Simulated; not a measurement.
# YSi3Ir: a trial structure relaxed, part 3 of 3

Where does YSi3Ir go from the start given, hexagonal perovskite (2H) type (P6_3/mmc, No. 194)?

DFT PBE, scalar-relativistic, plane waves, PAW. The steps go on from the part before.

## (4) Relaxing cell and atoms

The input, input.yaml:

```yaml
crystal:
  lattice:
    - [6.9037383863, 0.0, 0.0]
    - [-3.4518691932, 5.9788128236, 0.0]
    - [0.0, 0.0, 4.7013816007]
  atoms:
    - { symbol: "Y", position: [0.0, 0.0, 0.5] }
    - { symbol: "Y", position: [0.0, 0.0, 0.0] }
    - { symbol: Si, position: [0.2193688643, 0.4387377286, 0.25] }
    - { symbol: Si, position: [0.7806311357, 0.2193688643, 0.75] }
    - { symbol: Si, position: [0.7806311357, 0.5612622714, 0.75] }
    - { symbol: Si, position: [0.2193688643, 0.7806311357, 0.25] }
    - { symbol: Si, position: [0.5612622714, 0.7806311357, 0.25] }
    - { symbol: Si, position: [0.4387377286, 0.2193688643, 0.75] }
    - { symbol: Ir, position: [0.3333333333, 0.6666666667, 0.75] }
    - { symbol: Ir, position: [0.6666666667, 0.3333333333, 0.25] }
basis:
  ecutwfc: 420
kpoints:
  mp_grid: { grid: [6, 6, 8] }
hamiltonian:
  xc: pbe
scf:
  occupations: { method: gaussian, width: 0.1 }
output:
  forces: true
  stress: true
  eigenvalues: true
relax:
  adjacent_minimum: "off"
  f_tol: 0.01
  max_steps: 80
  cell: { stress_tol: 0.05 }
```

Started as:

```bash
$ dft run input.yaml --threads 1 --pin off --max-ram 2560MiB --backend cpu --events-out ev --progress --plain --runs-dir out
```

What it wrote:

```text
Warning: RAYON_NUM_THREADS=1 ignored (pool sized by the plan → 1); use --threads N
Engine: dft, aarch64-unknown-linux-gnu
Pseudopotentials: kind: paw
Pseudopotential: Y, paw, valence charge 11, recommended cutoff 420 eV (normal), Y.paw
Pseudopotential: Si, paw, valence charge 4, recommended cutoff 420 eV (normal), Si.paw
Pseudopotential: Ir, paw, valence charge 17, recommended cutoff 420 eV (normal), Ir.paw
Functional definition: PBE
  parameter kappa = 0.804
  parameter beta = 0.06672455060314922
  exchange = pbe_x(kappa = kappa, mu = beta*pi^2/3)
  correlation = pbe_c(beta = beta)
Crystal: 10 atoms, lattice volume = 194.055 Å³
Basis set: ecut = 420 eV, 3807 PW (Γ), exchange–correlation on 96×96×64 points (8 copies of the dense FFT grid, shifted against one another)
Bands: 50, of which v1, the nominal top of the filled ones, is band 40 counted from 1 (39 counted from 0)
Symmetry: 24 space group operations
Space group: P63/mmc (ITA 194), of the structure as read, at distance tolerance 5.8e-5 Å
k-points: 35 of 288
Non-local potential: Y, projectors of the file, l = 0: 3, l = 1: 2, l = 2: 2, l = 3: 1
Non-local potential: Si, projectors of the file, l = 0: 2, l = 1: 2, l = 2: 2
Non-local potential: Ir, projectors of the file, l = 0: 3, l = 1: 2, l = 2: 2, l = 3: 1
PAW form: soft (Blöchl's): semilocal exchange-correlation on the pseudo side does not see the compensation charge
PAW one-centre angular grid: Y, 590 points (default); XC on 64 Gauss nodes
PAW one-centre angular grid: Si, 110 points (default); XC on 64 Gauss nodes
PAW one-centre angular grid: Ir, 590 points (default); XC on 64 Gauss nodes
Initial density: superposition of atomic densities (neutral atoms: chi_scale 0, normalization atom), corrected by the library's trained network
Initial wavefunctions: pseudopotential atomic-orbital guess
Functional: x = pbe(κ = 0.804, μ = 0.2195149727645171), c = pbe(β = 0.06672455060314922)
SCF iter   1: F=—  HF=-35376.120863 eV  |F-HF|=—  |Δ(HF+E_count)|=         —  Δρ=6.96e-3  dr2=6.55e-2  ethr=1.77e-3  ⟨swp⟩=6.8  Hψ=7177  notcnv=0
preconditioner: auto → Kerker (q_TF=auto, 2.354 Å⁻¹)  [metal: Δε(μ)=0.003 eV  Ē_g=5.472 eV  σ=0.100 eV  W_gap=0.02  n_scr=44 (ndim 8)  ℏωp=18.5 eV  f_vac=0.000  D(μ)=8.27/eV (n_scr^D=58)]
SCF iter   2: F=—  HF=-35376.120212 eV  |F-HF|=—  |Δ(HF+E_count)|=   6.52e-4  Δρ=4.10e-3  dr2=2.68e-2  ethr=8.19e-5  ⟨swp⟩=1.1  Hψ=2033  notcnv=0
SCF iter   3: F=—  HF=-35376.119395 eV  |F-HF|=—  |Δ(HF+E_count)|=   8.16e-4  Δρ=7.99e-4  dr2=1.56e-3  ethr=3.34e-5  ⟨swp⟩=2.0  Hψ=2718  notcnv=0
SCF iter   4: F=—  HF=-35376.119222 eV  |F-HF|=—  |Δ(HF+E_count)|=   1.73e-4  Δρ=3.06e-4  dr2=2.34e-4  ethr=1.95e-6  ⟨swp⟩=1.9  Hψ=2012  notcnv=0
SCF iter   5: F=—  HF=-35376.119205 eV  |F-HF|=—  |Δ(HF+E_count)|=   1.74e-5  Δρ=6.00e-5  dr2=1.62e-5  ethr=2.92e-7  ⟨swp⟩=2.1  Hψ=2234  notcnv=0
SCF iter   6: F=—  HF=-35376.119132 eV  |F-HF|=—  |Δ(HF+E_count)|=   7.31e-5  Δρ=3.78e-5  dr2=9.18e-6  ethr=2.02e-8  ⟨swp⟩=2.2  Hψ=2575  notcnv=0
SCF iter   7: F=—  HF=-35376.119131 eV  |F-HF|=—  |Δ(HF+E_count)|=   4.43e-7  Δρ=1.01e-5  dr2=3.72e-7  ethr=1.15e-8  ⟨swp⟩=1.0  Hψ=1636  notcnv=0
SCF iter   8: F=-35376.119131 eV  HF=-35376.119131 eV  |F-HF|=1.75e-10  |Δ(HF+E_count)|=   1.45e-8  Δρ=1.63e-6  dr2=4.34e-9  ethr=1.25e-10  ⟨swp⟩=9.1  Hψ=6541  notcnv=0
SCF 1 converged in 8 iterations: F = -35376.119131 eV  dr2 = 4.34e-9
relax step   1: F+E_penalty+E_count = -35376.11913132 eV  Δ(F+E_penalty+E_count) = +0.000e0 eV  max|allowed force component| = 1.337e-1 eV/Å  Δτ_max = 0.0000 Å  P = +0.867 GPa  Ω = 194.055 Å³  (8 SCF iters, dr2 threshold 1.00e-7 eV, accepted)
Crystal: 10 atoms, lattice volume = 195.104 Å³
Basis set: ecut = 420 eV, 3831 PW (Γ), exchange–correlation on 96×96×64 points (8 copies of the dense FFT grid, shifted against one another)
Initial density: handed on by an earlier stage of this run
Initial wavefunctions: those handed on with the density
iter 1 solved again at ethr=7.30e-5 eV; its pass at ethr=3.10e-3 eV (dr2=5.84e-2 eV) is discarded
SCF iter   1: F=—  HF=-35376.138554 eV  |F-HF|=—  |Δ(HF+E_count)|=         —  Δρ=2.96e-3  dr2=5.96e-2  ethr=7.30e-5  ⟨swp⟩=1.3  Hψ=7722  notcnv=0
preconditioner: auto → Kerker (q_TF=auto, 2.352 Å⁻¹)  [metal: Δε(μ)=0.010 eV  Ē_g=5.432 eV  σ=0.100 eV  W_gap=0.06  n_scr=44 (ndim 8)  ℏωp=18.4 eV  f_vac=0.000  D(μ)=8.14/eV (n_scr^D=58)]
SCF iter   2: F=—  HF=-35376.135438 eV  |F-HF|=—  |Δ(HF+E_count)|=   3.12e-3  Δρ=1.08e-3  dr2=8.19e-3  ethr=7.30e-5  ⟨swp⟩=1.0  Hψ=1750  notcnv=0
SCF iter   3: F=—  HF=-35376.134917 eV  |F-HF|=—  |Δ(HF+E_count)|=   5.21e-4  Δρ=4.94e-4  dr2=1.02e-3  ethr=1.02e-5  ⟨swp⟩=1.0  Hψ=1750  notcnv=0
SCF iter   4: F=—  HF=-35376.134819 eV  |F-HF|=—  |Δ(HF+E_count)|=   9.80e-5  Δρ=7.84e-5  dr2=1.08e-5  ethr=1.28e-6  ⟨swp⟩=1.4  Hψ=1897  notcnv=0
SCF iter   5: F=—  HF=-35376.134769 eV  |F-HF|=—  |Δ(HF+E_count)|=   5.00e-5  Δρ=1.54e-5  dr2=7.85e-7  ethr=1.35e-8  ⟨swp⟩=2.1  Hψ=2826  notcnv=0
SCF iter   6: F=-35376.134769 eV  HF=-35376.134769 eV  |F-HF|=2.73e-8  |Δ(HF+E_count)|=   1.98e-8  Δρ=3.62e-6  dr2=4.76e-8  ethr=9.81e-10  ⟨swp⟩=3.6  Hψ=6951  notcnv=0
SCF 2 converged in 6 iterations: F = -35376.134769 eV  dr2 = 4.76e-8
relax step   2: F+E_penalty+E_count = -35376.13476939 eV  Δ(F+E_penalty+E_count) = -1.564e-2 eV  max|allowed force component| = 1.039e-2 eV/Å  Δτ_max = 0.0052 Å  P = +0.184 GPa  Ω = 195.104 Å³  energy of the carried Pulay correction = -1.576e-4 eV  (6 SCF iters, dr2 threshold 1.00e-6 eV, accepted)
Crystal: 10 atoms, lattice volume = 195.233 Å³
iter 1 solved again at ethr=6.18e-6 eV; its pass at ethr=3.10e-3 eV (dr2=4.95e-3 eV) is discarded
SCF iter   1: F=—  HF=-35376.137567 eV  |F-HF|=—  |Δ(HF+E_count)|=         —  Δρ=1.07e-3  dr2=5.69e-3  ethr=6.18e-6  ⟨swp⟩=2.0  Hψ=7661  notcnv=0
preconditioner: auto → Kerker (q_TF=auto, 2.351 Å⁻¹)  [metal: Δε(μ)=0.006 eV  Ē_g=5.408 eV  σ=0.100 eV  W_gap=0.03  n_scr=44 (ndim 8)  ℏωp=18.4 eV  f_vac=0.000  D(μ)=7.95/eV (n_scr^D=58)]
SCF iter   2: F=—  HF=-35376.137096 eV  |F-HF|=—  |Δ(HF+E_count)|=   4.71e-4  Δρ=4.06e-4  dr2=7.34e-4  ethr=6.18e-6  ⟨swp⟩=1.0  Hψ=1750  notcnv=0
SCF iter   3: F=—  HF=-35376.136976 eV  |F-HF|=—  |Δ(HF+E_count)|=   1.20e-4  Δρ=1.58e-4  dr2=6.30e-5  ethr=9.18e-7  ⟨swp⟩=1.0  Hψ=1750  notcnv=0
SCF iter   4: F=—  HF=-35376.136967 eV  |F-HF|=—  |Δ(HF+E_count)|=   9.15e-6  Δρ=2.98e-5  dr2=2.13e-6  ethr=7.87e-8  ⟨swp⟩=2.1  Hψ=2501  notcnv=0
iter 5 did not close the SCF: its close was put off for the readings that it lacked (scf_convergence_deferred on its scf_iter line)
SCF iter   5: F=-35376.136967 eV  HF=-35376.136967 eV  |F-HF|=1.15e-7  |Δ(HF+E_count)|=   3.50e-7  Δρ=6.44e-6  dr2=1.80e-7  ethr=2.66e-9  ⟨swp⟩=2.1  Hψ=2730  notcnv=0
SCF iter   6: F=-35376.136967 eV  HF=-35376.136967 eV  |F-HF|=4.03e-8  |Δ(HF+E_count)|=   1.03e-9  Δρ=2.88e-6  dr2=4.86e-8  ethr=2.24e-10  ⟨swp⟩=2.5  Hψ=5021  notcnv=0
SCF 3 converged in 6 iterations: F = -35376.136967 eV  dr2 = 4.86e-8
relax step   3: F+E_penalty+E_count = -35376.13696680 eV  Δ(F+E_penalty+E_count) = -2.197e-3 eV  max|allowed force component| = 2.867e-2 eV/Å  Δτ_max = 0.0026 Å  P = +0.025 GPa  Ω = 195.233 Å³  energy of the carried Pulay correction = -1.768e-4 eV  (6 SCF iters, dr2 threshold 1.00e-6 eV, accepted)
Crystal: 10 atoms, lattice volume = 195.668 Å³
iter 1 solved again at ethr=1.20e-5 eV; its pass at ethr=3.10e-3 eV (dr2=9.57e-3 eV) is discarded
SCF iter   1: F=—  HF=-35376.137585 eV  |F-HF|=—  |Δ(HF+E_count)|=         —  Δρ=1.05e-3  dr2=9.81e-3  ethr=1.20e-5  ⟨swp⟩=1.0  Hψ=6019  notcnv=0
preconditioner: auto → Kerker (q_TF=auto, 2.350 Å⁻¹)  [metal: Δε(μ)=0.006 eV  Ē_g=5.405 eV  σ=0.100 eV  W_gap=0.03  n_scr=44 (ndim 8)  ℏωp=18.4 eV  f_vac=0.000  D(μ)=7.95/eV (n_scr^D=58)]
SCF iter   2: F=—  HF=-35376.137102 eV  |F-HF|=—  |Δ(HF+E_count)|=   4.83e-4  Δρ=4.49e-4  dr2=2.24e-3  ethr=1.20e-5  ⟨swp⟩=1.0  Hψ=1750  notcnv=0
SCF iter   3: F=—  HF=-35376.136947 eV  |F-HF|=—  |Δ(HF+E_count)|=   1.55e-4  Δρ=1.57e-4  dr2=1.57e-4  ethr=2.80e-6  ⟨swp⟩=1.0  Hψ=1750  notcnv=0
SCF iter   4: F=—  HF=-35376.136918 eV  |F-HF|=—  |Δ(HF+E_count)|=   2.88e-5  Δρ=2.76e-5  dr2=1.26e-6  ethr=1.96e-7  ⟨swp⟩=2.5  Hψ=2447  notcnv=0
SCF iter   5: F=—  HF=-35376.136890 eV  |F-HF|=—  |Δ(HF+E_count)|=   2.77e-5  Δρ=8.90e-6  dr2=2.39e-7  ethr=1.57e-9  ⟨swp⟩=2.1  Hψ=2815  notcnv=0
SCF iter   6: F=-35376.136890 eV  HF=-35376.136890 eV  |F-HF|=7.06e-10  |Δ(HF+E_count)|=  3.64e-10  Δρ=1.12e-6  dr2=3.49e-9  ethr=6.42e-11  ⟨swp⟩=5.5  Hψ=6320  notcnv=0
SCF 4 converged in 6 iterations: F = -35376.136890 eV  dr2 = 3.49e-9
relax step   4: F+E_penalty+E_count = -35376.13689033 eV  Δ(F+E_penalty+E_count) = +7.647e-5 eV  max|allowed force component| = 7.294e-3 eV/Å  Δτ_max = 0.0017 Å  P = -0.127 GPa  Ω = 195.668 Å³  energy of the carried Pulay correction = -2.419e-4 eV  (6 SCF iters, dr2 threshold 5.14e-8 eV, rejected (line search))
Crystal: 10 atoms, lattice volume = 195.338 Å³
iter 1 solved again at ethr=4.37e-6 eV; its pass at ethr=3.10e-3 eV (dr2=3.50e-3 eV) is discarded
SCF iter   1: F=—  HF=-35376.137370 eV  |F-HF|=—  |Δ(HF+E_count)|=         —  Δρ=6.32e-4  dr2=3.58e-3  ethr=4.37e-6  ⟨swp⟩=1.0  Hψ=6010  notcnv=0
preconditioner: auto → Kerker (q_TF=auto, 2.351 Å⁻¹)  [metal: Δε(μ)=0.013 eV  Ē_g=5.401 eV  σ=0.100 eV  W_gap=0.07  n_scr=44 (ndim 8)  ℏωp=18.4 eV  f_vac=0.000  D(μ)=7.75/eV (n_scr^D=58)]
SCF iter   2: F=—  HF=-35376.137186 eV  |F-HF|=—  |Δ(HF+E_count)|=   1.84e-4  Δρ=2.81e-4  dr2=8.64e-4  ethr=4.37e-6  ⟨swp⟩=1.0  Hψ=1750  notcnv=0
SCF iter   3: F=—  HF=-35376.137121 eV  |F-HF|=—  |Δ(HF+E_count)|=   6.56e-5  Δρ=8.73e-5  dr2=3.10e-5  ethr=1.08e-6  ⟨swp⟩=1.0  Hψ=1750  notcnv=0
SCF iter   4: F=—  HF=-35376.137107 eV  |F-HF|=—  |Δ(HF+E_count)|=   1.37e-5  Δρ=1.85e-5  dr2=1.30e-6  ethr=3.88e-8  ⟨swp⟩=2.3  Hψ=2801  notcnv=0
SCF iter   5: F=—  HF=-35376.137079 eV  |F-HF|=—  |Δ(HF+E_count)|=   2.81e-5  Δρ=7.48e-6  dr2=2.01e-7  ethr=1.62e-9  ⟨swp⟩=1.4  Hψ=1815  notcnv=0
SCF iter   6: F=—  HF=-35376.137079 eV  |F-HF|=—  |Δ(HF+E_count)|=   1.66e-8  Δρ=1.20e-6  dr2=2.95e-9  ethr=2.52e-10  ⟨swp⟩=1.0  Hψ=1750  notcnv=0
SCF iter   7: F=—  HF=-35376.137079 eV  |F-HF|=—  |Δ(HF+E_count)|=  4.87e-10  Δρ=3.37e-7  dr2=3.98e-10  ethr=3.69e-12  ⟨swp⟩=2.0  Hψ=2791  notcnv=0
SCF iter   8: F=-35376.137079 eV  HF=-35376.137079 eV  |F-HF|=2.18e-11  |Δ(HF+E_count)|=  2.91e-11  Δρ=7.91e-8  dr2=2.87e-11  ethr=1.00e-12  ⟨swp⟩=4.1  Hψ=5366  notcnv=0
SCF 5 converged in 8 iterations: F = -35376.137079 eV  dr2 = 2.87e-11
relax step   5: F+E_penalty+E_count = -35376.13707886 eV  Δ(F+E_penalty+E_count) = -1.121e-4 eV  max|allowed force component| = 3.640e-3 eV/Å  Δτ_max = 0.0009 Å  P = +0.002 GPa  Ω = 195.338 Å³  energy of the carried Pulay correction = -1.926e-4 eV  (8 SCF iters, accepted)
Initial wavefunctions: pseudopotential atomic-orbital guess (no wavefunctions were taken with the density)
iter 1 solved again at ethr=1.64e-6 eV; its pass at ethr=3.10e-3 eV (dr2=1.31e-3 eV) is discarded
SCF iter   1: F=—  HF=-35376.137309 eV  |F-HF|=—  |Δ(HF+E_count)|=         —  Δρ=5.50e-5  dr2=4.77e-7  ethr=1.64e-6  ⟨swp⟩=3.0  Hψ=10835  notcnv=0
eigensolver tolerance schedule: the retry pair's looser diagonalisation over-reported the residual by 2745.27 of it (diagonalisation noise at an unbounded share of the residual, at the tolerance the schedule requests for it); recorded, not acted on — ethr = c·dr2/N_el stays at c = 1.0e-1
preconditioner: auto → Kerker (q_TF=auto, 2.351 Å⁻¹)  [metal: Δε(μ)=0.012 eV  Ē_g=5.405 eV  σ=0.100 eV  W_gap=0.07  n_scr=44 (ndim 8)  ℏωp=18.4 eV  f_vac=0.000  D(μ)=7.84/eV (n_scr^D=58)]
SCF iter   2: F=—  HF=-35376.137326 eV  |F-HF|=—  |Δ(HF+E_count)|=   1.77e-5  Δρ=2.76e-5  dr2=1.29e-7  ethr=5.97e-10  ⟨swp⟩=2.7  Hψ=3321  notcnv=0
SCF iter   3: F=—  HF=-35376.137332 eV  |F-HF|=—  |Δ(HF+E_count)|=   5.45e-6  Δρ=1.12e-5  dr2=1.55e-8  ethr=1.62e-10  ⟨swp⟩=1.0  Hψ=1750  notcnv=0
SCF iter   4: F=—  HF=-35376.137333 eV  |F-HF|=—  |Δ(HF+E_count)|=   1.08e-6  Δρ=5.35e-7  dr2=2.05e-10  ethr=1.94e-11  ⟨swp⟩=2.7  Hψ=3139  notcnv=0
SCF iter   5: F=—  HF=-35376.137333 eV  |F-HF|=—  |Δ(HF+E_count)|=   1.00e-9  Δρ=1.22e-7  dr2=1.03e-10  ethr=1.00e-12  ⟨swp⟩=1.0  Hψ=1750  notcnv=0
SCF iter   6: F=-35376.137333 eV  HF=-35376.137333 eV  |F-HF|=7.28e-12  |Δ(HF+E_count)|=    0.00e0  Δρ=4.60e-8  dr2=1.14e-11  ethr=1.00e-12  ⟨swp⟩=4.2  Hψ=4898  notcnv=0
SCF 6 converged in 6 iterations: F = -35376.137333 eV  dr2 = 1.14e-11
relax step   6: F+E_penalty+E_count = -35376.13733301 eV  Δ(F+E_penalty+E_count) = -2.541e-4 eV  max|allowed force component| = 3.596e-3 eV/Å  Δτ_max = 0.0000 Å  P = +0.001 GPa  Ω = 195.338 Å³  stress off target by 2.64e-2 GPa  SCF on the basis re-selected at this cell (its energy is not comparable with the rows above)  (6 SCF iters)
basis re-selected at this cell: Δ(F+E_penalty+E_count) = -2.541e-4 eV, ΔP = -0.000 GPa vs the last step (what re-selecting the basis moved, of the pressure what is left beyond the Pulay correction that the steps carried, after the strain that the cell walked since its last selection, with what the two solves' SCF thresholds leave and, on support functions, any second-order correction that the steps lacked; it is no measure of the basis error at this ecutwfc). This SCF's stress stands 2.64e-2 GPa from its target on what of the cell is left free (relax.cell.stress_tol is 5.00e-2 GPa) and its largest allowed force component is 3.60e-3 eV/Å (relax.f_tol is 1.00e-2 eV/Å): within both
SCF converged after 6 iterations
Free energy (F): -35376.137333 eV
Harris-Foulkes:  -35376.137333 eV  (|F-HF|=7.28e-12)
Internal energy: -35376.098123 eV  (E = F + TS)
E sigma→0 (E₀):  -35376.117728 eV
Entropy (-TS):   -0.039210 eV (-3.921 meV/atom)
Fermi energy:    10.566533 eV
--- Per-component energies (eV) ---
  E_band       = -710.338450
  E_kinetic    = 2108.257429
  E_local      = -5772.013391  (includes V_loc(G=0)·N_el)
  E_nonlocal   = 405.089261
  E_hartree    = 2206.601538
  E_xc         = -1214.152975
  E_vxc        = -1279.203048  (∫ρ·V_xc dr)
  E_paw        = -27173.890006  (= ΣΔE_a)
  E_vpaw       = -585.671896  (= ΣTr[D̂ρ^β])
  E_aug_tail   = 0.000163  (compensation charges beyond the density's cutoff)
  E_ewald      = -5935.990141
  E_smearing   = -0.039210  (= −TS)
  E_closure    = 0.000000  (closes the sum)
  Σ components = -35376.137333   (vs F -35376.137333, Δ=0.00e0)
--- Forces (eV/Å), atoms counted from 1 ---
  atom   1  Y      0.00000000     0.00000000    -0.00000000
  atom   2  Y      0.00000000     0.00000000     0.00000000
  atom   3  Si    -0.00000000     0.00359595     0.00000000
  atom   4  Si    -0.00311418     0.00179797     0.00000000
  atom   5  Si     0.00000000    -0.00359595     0.00000000
  atom   6  Si     0.00311418    -0.00179797     0.00000000
  atom   7  Si    -0.00311418    -0.00179797     0.00000000
  atom   8  Si     0.00311418     0.00179797     0.00000000
  atom   9  Ir     0.00000000    -0.00000000     0.00000000
  atom  10  Ir    -0.00000000     0.00000000     0.00000000
  max |Σ_I F_I| component: 1.49e-17 eV/Å
--- Stress (GPa, compression-positive) ---
       -0.011079       0.000000       0.000000
       -0.000000      -0.011079       0.000000
        0.000000       0.000000       0.026439
  P = ⅓ Tr σ = 0.0014 GPa (0.014 kbar)
--- Band table (eV; the first three rows and the last of 35) ---
  k-point 0: bands = ["-80.8833", "-80.8833", "-38.0650", "-38.0648", "-37.6162", "-37.6162", "-37.6158", "-37.6158", "-32.1798", "-30.7750", "-15.0174", "-12.0841", "-12.0841", "-10.9492", "-10.9492", "-8.7045", "-1.0110", "0.0616", "3.8387", "3.8387", "4.4728", "4.4728", "5.2882", "7.0703", "7.4429", "7.4429", "7.5441", "7.5441", "7.8611", "7.8611", "8.7038", "8.8974", "8.8974", "9.1817", "9.2150", "9.2150", "9.3245", "9.6237", "10.0429", "10.1264", "10.1264", "11.4167", "11.4167", "11.8209", "12.1927", "12.6981", "12.8621", "12.8621", "13.0691", "13.0691"]
  k-point 1: bands = ["-80.8833", "-80.8833", "-38.0651", "-38.0649", "-37.6162", "-37.6162", "-37.6159", "-37.6159", "-32.1341", "-30.8385", "-14.8168", "-12.0456", "-12.0456", "-10.9981", "-10.9981", "-9.0228", "-0.9180", "0.1156", "3.8525", "3.8525", "4.4409", "4.4409", "5.3836", "6.3612", "7.3842", "7.3842", "7.6144", "7.6144", "7.9427", "7.9427", "8.3477", "8.9173", "8.9173", "9.0656", "9.4427", "9.4427", "9.5369", "9.7164", "10.0785", "10.0785", "10.4919", "11.5082", "11.5082", "11.5247", "12.2076", "12.2076", "12.5243", "12.5243", "12.7868", "13.1247"]
  k-point 2: bands = ["-80.8833", "-80.8833", "-38.0653", "-38.0651", "-37.6161", "-37.6161", "-37.6159", "-37.6159", "-32.0011", "-31.0136", "-14.2376", "-11.9343", "-11.9343", "-11.1344", "-11.1344", "-9.8691", "-0.6557", "0.2313", "3.8958", "3.8958", "4.3495", "4.3495", "5.4178", "5.6151", "7.1188", "7.3373", "7.3373", "7.7418", "7.7418", "8.2068", "8.2068", "8.7986", "8.9638", "8.9638", "9.6529", "9.7457", "9.7457", "9.7691", "10.0763", "10.0763", "11.3583", "11.3583", "11.7840", "11.7840", "11.7864", "12.1977", "12.1977", "12.2349", "13.0517", "14.4376"]
  k-point 34: bands = ["-80.8833", "-80.8833", "-38.0654", "-38.0654", "-37.6160", "-37.6160", "-37.6160", "-37.6160", "-31.5367", "-31.5367", "-12.2246", "-12.2246", "-11.5524", "-11.5524", "-11.5522", "-11.5522", "0.1912", "0.1912", "3.7215", "3.7215", "3.7357", "3.7357", "5.4789", "5.4789", "7.5281", "7.5281", "7.5484", "7.5484", "7.9936", "7.9936", "8.3318", "8.3318", "8.6959", "8.6959", "9.3063", "9.3063", "10.2956", "10.2956", "10.4847", "10.4847", "11.3133", "11.3133", "11.5382", "11.5382", "12.3654", "12.3654", "12.5377", "12.5377", "14.2069", "14.2069"]
--- Relaxed structure (5 steps of the walk, 4 accepted, 1 SCFs on fresh bases) ---
  F+E_penalty+E_count = -35376.13733301 eV   max|allowed force component| = 3.596e-3 eV/Å   (the final SCF, on the basis selected at the relaxed cell)
  cell:  # Å, volume = 195.3380 Å³
    - [6.877509227176839, 2.8757991381160037e-11, 0.0]
    - [-3.438754613613324, 5.956097705482645, 0.0]
    - [0.0, 0.0, 4.768631165555166]
  atoms:
    - { symbol: Y, position: [-3.336208421208984e-21, -3.8081549454659215e-20, 0.5] }
    - { symbol: Y, position: [-3.336208421209011e-21, -3.8081549454659413e-20, 4.107187101475108e-37] }
    - { symbol: Si, position: [0.21879760388440164, 0.43759520776880334, 0.25] }
    - { symbol: Si, position: [0.7812023961155983, 0.21879760388440164, 0.7499999999999999] }
    - { symbol: Si, position: [0.7812023961155984, 0.5624047922311965, 0.7499999999999999] }
    - { symbol: Si, position: [0.21879760388440161, 0.7812023961155983, 0.25] }
    - { symbol: Si, position: [0.5624047922311965, 0.7812023961155982, 0.25] }
    - { symbol: Si, position: [0.43759520776880334, 0.21879760388440161, 0.7499999999999999] }
    - { symbol: Ir, position: [0.3333333333333333, 0.6666666666666667, 0.7499999999999999] }
    - { symbol: Ir, position: [0.6666666666666669, 0.3333333333333333, 0.25] }
```

Run time: 2 min. Hardware: 1 thread of Arm Neoverse V1, shared host; peak memory 0.58 GiB.

Relaxation path:

| step | E - E(step 1) (eV/cell) | largest force component (eV/Å) | pressure (GPa) | volume (Å³) |
| --- | --- | --- | --- | --- |
| 1 | 0.0000 | 0.1337 | 0.87 | 194.05 |
| 2 | -0.0156 | 0.0104 | 0.18 | 195.10 |
| 3 | -0.0178 | 0.0287 | 0.03 | 195.23 |
| 4 | -0.0178 | 0.0073 | -0.13 | 195.67 |
| 5 | -0.0179 | 0.0036 | 0.00 | 195.34 |
| 6 | -0.0182 | 0.0036 | 0.00 | 195.34 |

Step 1 is the start. Step 6 repeats the geometry before it on a plane-wave basis chosen anew for that cell, so its energy need not be comparable with the rows above. Step 4 was tried and not accepted.

|  | before | after | change |
| --- | --- | --- | --- |
| a (Å) | 6.904 | 6.878 | -0.4 % |
| b (Å) | 6.904 | 6.878 | -0.4 % |
| c (Å) | 4.701 | 4.769 | +1.4 % |
| volume (Å³/atom) | 19.41 | 19.53 | +0.7 % |
| shortest distance (Å) | 2.351 | 2.363 | +0.5 % |
| space group (0.01 Å) | P6_3/mmc | P6_3/mmc | same |

The run keeps the 24 symmetry operations of the start, so it could not have lowered the symmetry.

## (5) Results

This closing draws on all 3 parts. Changes of volume or cell count from the first structure of part 1.

Formation energies count from the elements, computed with the same settings in runs not shown here.

| quantity | value |
| --- | --- |
| cell | a = 6.878 Å, b = 6.878 Å, c = 4.769 Å, α = 90.00°, β = 90.00°, γ = 120.00° |
| space group | P6_3/mmc (No. 194) |
| volume | 19.53 Å³/atom |
| gap on the mesh | none (metal) |
| formation energy from the elements | +0.670 eV/atom |

What this shows: The space group stayed P6_3/mmc, and from the first guess the volume went from 17.22 to 19.53 Å³/atom. The formation energy of +0.67 eV/atom is positive, so the elements lie lower than this structure; another structure of the compound can lie lower. Spin-orbit coupling is left out for Ir.
